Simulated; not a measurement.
# H + LiH (LiH2) radical: an exchange reaction of three atoms

How does the energy of H + LiH (the system H + HLi), spin multiplicity 2 change over two coordinates at once? A grid of runs gives the map.

Method: UKS PBE-D4/aug-cc-pVTZ; program: unnamed code.

## Step 1: The part H radical alone, at the geometry typed

Contents of input.yaml:

```yaml
crystal:
  periodic: [false, false, false]
  atoms:
    - { symbol: H, position_ang: [0.0, 0.0, 0.0] }
magnetization:
  spin_polarized: true
  initial_magnetization: 1
basis:
  gaussian: { orbitals: aug-cc-pVTZ }
hamiltonian:
  xc: pbe
```

The run is started by

```console
$ dft run input.yaml --threads 1 --pin off --max-ram 2560MiB --backend cpu --events-out ev --progress --plain --runs-dir out
```

Output:

```text
Warning: RAYON_NUM_THREADS=1 ignored (pool sized by the plan → 1); use --threads N
Engine: dft, x86_64-unknown-linux-gnu
Functional definition: PBE
  parameter kappa = 0.804
  parameter beta = 0.06672455060314922
  exchange = pbe_x(kappa = kappa, mu = beta*pi^2/3)
  correlation = pbe_c(beta = beta)
64 factors; their error is unknown
mean field evaluation 1: about -13.5931 eV, gradient 6.9e-1 eV
mean field evaluation 2: about -13.6003 eV, gradient 1.2e-1 eV
mean field evaluation 4: about -13.6003 eV, gradient 1.5e-3 eV
mean field evaluation 8: about -13.6003 eV, gradient 1.5e-5 eV
mean field -13.60030882 eV, -0.4998021305 hartree, gradient 1.5e-5 eV, S^2 0.750000; 0 other end points of the search recorded, 0 dependent functions left out
reference -13.60037068 eV, -0.4998044038 hartree; 1, 0 occupied and 22, 23 virtual orbitals, 64 factors
Total energy: -13.60037068 eV, -0.4998044038 hartree
```

It took 0.07 s on 1 thread of INTEL XEON PLATINUM 8581C at 2.30GHz (Emerald Rapids), shared host; peak memory 0.078 GiB.

## Step 2: Reference run: LiH, relaxed

Contents of input.yaml:

```yaml
crystal:
  periodic: [false, false, false]
  atoms:
    - { symbol: Li, position_ang: [0.0, 0.0, 0.0] }
    - { symbol: H, position_ang: [1.59, 0.0, 0.0] }
basis:
  gaussian: { orbitals: aug-cc-pVTZ }
hamiltonian:
  xc: pbe
  dispersion: d4
output:
  forces: true
relax:
  f_tol: 0.003
  max_steps: 120
```

The run is started by

```console
$ dft run input.yaml --threads 1 --pin off --max-ram 2560MiB --backend cpu --events-out ev --progress --plain --runs-dir out
```

Output, cut to the lines that bear on the results:

```text
Warning: RAYON_NUM_THREADS=1 ignored (pool sized by the plan → 1); use --threads N
[...]
[... 1 set-up line as earlier in the session ...]
[...]
218 factors; their error is unknown
[...]
mean field -218.94243030 eV, -8.0459859090 hartree, gradient 8.9e-6 eV, S^2 0.000000; 0 other end points of the search recorded, 0 dependent functions left out
[...]
reference -218.94248649 eV, -8.0459879741 hartree; 2, 2 occupied and 67, 67 virtual orbitals, 218 factors
relax step   1: F+E_penalty+E_count = -218.95389817 eV  Δ(F+E_penalty+E_count) = +0.000e0 eV  max|allowed force component| = 8.839e-2 eV/Å  Δτ_max = 0.0000 Å  (24 SCF iters, accepted)
[...]
relax step   2: F+E_penalty+E_count = -218.95450373 eV  Δ(F+E_penalty+E_count) = -6.056e-4 eV  max|allowed force component| = 9.499e-3 eV/Å  Δτ_max = 0.0062 Å  (29 SCF iters, accepted)
[...]
relax step   3: F+E_penalty+E_count = -218.95451102 eV  Δ(F+E_penalty+E_count) = -7.294e-6 eV  max|allowed force component| = 2.965e-5 eV/Å  Δτ_max = 0.0008 Å  (29 SCF iters, accepted)
218 factors; their error is unknown
[...]
mean field -218.94308630 eV, -8.0460100165 hartree, gradient 8.9e-6 eV, S^2 0.000000; 1 other end points of the search recorded, 0 dependent functions left out
[...]
reference -218.94314208 eV, -8.0460120665 hartree; 2, 2 occupied and 67, 67 virtual orbitals, 218 factors
Total energy: -218.95456681 eV, -8.0464319173 hartree
Atom 0 at    -0.006995     0.000000     0.000000 Å, force     0.000030     0.000000     0.000000 eV/Å
Atom 1 at     1.596995    -0.000000    -0.000000 Å, force    -0.000030    -0.000000    -0.000000 eV/Å
Dipole moment:    -1.172055    -0.000000    -0.000000 e Å
```

Run time: 1.4 s. Hardware: 1 thread of INTEL XEON PLATINUM 8581C at 2.30GHz (Emerald Rapids), shared host; peak memory 0.11 GiB.

Relaxation path:

| step | energy from step 1 (eV) | largest force component (eV/Å) |
| --- | --- | --- |
| 1 | 0.0000 | 0.0884 |
| 2 | -0.0006 | 0.0095 |
| 3 | -0.0006 | 0.0000 |

The bond:

| bond | before (Å) | after (Å) | change (Å) |
| --- | --- | --- | --- |
| Li1–H2 | 1.590 | 1.604 | +0.014 |

## Step 3: Setting up the map

The axes are (1) distance H1–Li2: 17 values from 1.272 to 3.272 Å; (2) distance Li2–H3: 17 values from 1.272 to 3.272 Å.

Nothing else is relaxed (the angle H1–Li2–H3 is fixed at 100 degrees). Energies count from H far from the relaxed LiH (each part in its own basis). Points are written as (first, second).

Below, 2 of the grid's runs; all are launched alike.

## Step 4: Point (1.713 Å, 1.713 Å)

Contents of input.yaml:

```yaml
crystal:
  periodic: [false, false, false]
  atoms:
    - { symbol: H, position_ang: [-1.713, 0.0, 0.0] }
    - { symbol: Li, position_ang: [0.0, 0.0, 0.0] }
    - { symbol: H, position_ang: [0.297459, 1.686976, 0.0] }
magnetization:
  spin_polarized: true
  initial_magnetization: 1
basis:
  gaussian: { orbitals: aug-cc-pVTZ }
hamiltonian:
  xc: pbe
  dispersion: d4
output:
  forces: true
```

The run is started by

```console
$ dft run input.yaml --threads 1 --pin off --max-ram 2560MiB --backend cpu --events-out ev --progress --plain --runs-dir out
```

Output, cut to the lines that bear on the results:

```text
Warning: RAYON_NUM_THREADS=1 ignored (pool sized by the plan → 1); use --threads N
[...]
[... 1 set-up line as earlier in the session ...]
[...]
282 factors; their error is unknown
[...]
mean field -233.15057679 eV, -8.5681256617 hartree, gradient 8.1e-6 eV, S^2 0.758153; 0 other end points of the search recorded, 0 dependent functions left out
[...]
reference -233.15064054 eV, -8.5681280048 hartree; 3, 2 occupied and 89, 90 virtual orbitals, 282 factors
Total energy: -233.17046679 eV, -8.5688566059 hartree
Atom 0 at    -1.713000     0.000000     0.000000 Å, force     0.034527     0.161724     0.000000 eV/Å
Atom 1 at     0.000000     0.000000     0.000000 Å, force     0.130736    -0.155805    -0.000000 eV/Å
Atom 2 at     0.297459     1.686976     0.000000 Å, force    -0.165263    -0.005920     0.000000 eV/Å
Dipole moment:     0.496209    -0.591358     0.000000 e Å
```

It took 0.77 s on 1 thread of INTEL XEON PLATINUM 8581C at 2.30GHz (Emerald Rapids), shared host; peak memory 0.12 GiB.

That is −59 kJ/mol from the zero.

## Step 5: Point (2.084 Å, 2.084 Å)

Contents of input.yaml:

```yaml
crystal:
  periodic: [false, false, false]
  atoms:
    - { symbol: H, position_ang: [-2.084, 0.0, 0.0] }
    - { symbol: Li, position_ang: [0.0, 0.0, 0.0] }
    - { symbol: H, position_ang: [0.361883, 2.052339, 0.0] }
magnetization:
  spin_polarized: true
  initial_magnetization: 1
basis:
  gaussian: { orbitals: aug-cc-pVTZ }
hamiltonian:
  xc: pbe
  dispersion: d4
output:
  forces: true
```

The run is started by

```console
$ dft run input.yaml --threads 1 --pin off --max-ram 2560MiB --backend cpu --events-out ev --progress --plain --runs-dir out
```

Output, cut to the lines that bear on the results:

```text
Warning: RAYON_NUM_THREADS=1 ignored (pool sized by the plan → 1); use --threads N
[...]
[... 1 set-up line as earlier in the session ...]
[...]
282 factors; their error is unknown
[...]
mean field -232.79696425 eV, -8.5551306409 hartree, gradient 3.4e-5 eV, S^2 0.764576; 2 other end points of the search recorded, 0 dependent functions left out
[...]
reference -232.79703034 eV, -8.5551330694 hartree; 3, 2 occupied and 89, 90 virtual orbitals, 282 factors
Total energy: -232.84039315 eV, -8.5567266235 hartree
Atom 0 at    -2.084000     0.000000     0.000000 Å, force     0.577189     0.041064     0.000000 eV/Å
Atom 1 at     0.000000     0.000000     0.000000 Å, force    -0.436521     0.520226    -0.000000 eV/Å
Atom 2 at     0.361883     2.052339     0.000000 Å, force    -0.140668    -0.561289     0.000000 eV/Å
Dipole moment:     0.581801    -0.693363    -0.000000 e Å
```

Run time: 1.8 s. Hardware: 1 thread of INTEL XEON PLATINUM 8581C at 2.30GHz (Emerald Rapids), shared host; peak memory 0.14 GiB.

Energy on the map's scale: −28 kJ/mol.

## Step 6: Energy over the grid

153 points were computed, 136 more follow by symmetry. Energies in kJ/mol, from H far from the relaxed LiH (each part in its own basis); the table lists every other line.

| distance Li2–H3 (Å) ↓, distance H1–Li2 (Å) → | 1.272 | 1.406 | 1.602 | 1.831 | 2.084 | 2.358 | 2.648 | 2.953 | 3.272 |
| --- | --- | --- | --- | --- | --- | --- | --- | --- | --- |
| 3.272 | 47 | 12 | −3 | 8 | 29 | 60 | 92 | 119 | 141 |
| 2.953 | 45 | 9 | −7 | 2 | 20 | 47 | 76 | 101 | 119 |
| 2.648 | 38 | 2 | −16 | −9 | 5 | 29 | 55 | 76 | 92 |
| 2.358 | 26 | −10 | −29 | −25 | −13 | 8 | 29 | 47 | 60 |
| 2.084 | 13 | −24 | −44 | −42 | −28 | −13 | 5 | 20 | 29 |
| 1.831 | 3 | −34 | −55 | −54 | −42 | −25 | −9 | 2 | 8 |
| 1.602 | 4 | −33 | −55 | −55 | −44 | −29 | −16 | −7 | −3 |
| 1.406 | 25 | −12 | −33 | −34 | −24 | −10 | 2 | 9 | 12 |
| 1.272 | 61 | 25 | 4 | 3 | 13 | 26 | 38 | 45 | 47 |

On the same grid, dipole moment (D):

```csv
"distance Li2–H3 (Å) ↓, distance H1–Li2 (Å) →",1.272,1.406,1.602,1.831,2.084,2.358,2.648,2.953,3.272
3.272,4.98,5.17,5.45,5.64,5.60,5.72,5.84,5.83,5.71
2.953,4.65,4.75,4.87,5.02,5.21,5.42,5.62,5.76,5.83
2.648,4.23,4.33,4.49,4.68,4.90,5.14,5.39,5.62,5.84
2.358,3.93,4.03,4.19,4.38,4.61,4.87,5.14,5.42,5.72
2.084,3.69,3.78,3.93,4.12,4.35,4.61,4.90,5.21,5.60
1.831,3.50,3.58,3.72,3.90,4.12,4.38,4.68,5.02,5.64
1.602,3.35,3.42,3.55,3.72,3.93,4.19,4.49,4.87,5.45
1.406,3.24,3.30,3.42,3.58,3.78,4.03,4.33,4.75,5.17
1.272,3.18,3.24,3.35,3.50,3.69,3.93,4.23,4.65,4.98
```

## Step 7: Summary of results

```
               quantity                                                                               value
           lowest point                                                      (1.713 Å, 1.713 Å), −59 kJ/mol
 highest computed point                                     (3.272 Å, 3.272 Å), 200 kJ/mol above the lowest
      dipole moment (D)  3.18 at (1.272 Å, 1.272 Å) to 5.85 at (2.799 Å, 3.272 Å); 3.71 at the lowest point
time for the whole task                                                    3.5 min on 1 thread, shared host
```

The lowest computed point is at (1.713 Å, 1.713 Å), −59 kJ/mol from H far from the relaxed LiH (each part in its own basis). The grid shows no other well, apart from its symmetry copies. The highest computed point, (3.272 Å, 3.272 Å), lies 200 kJ/mol above the lowest. Round the minimum the two coordinates are nearly uncoupled.
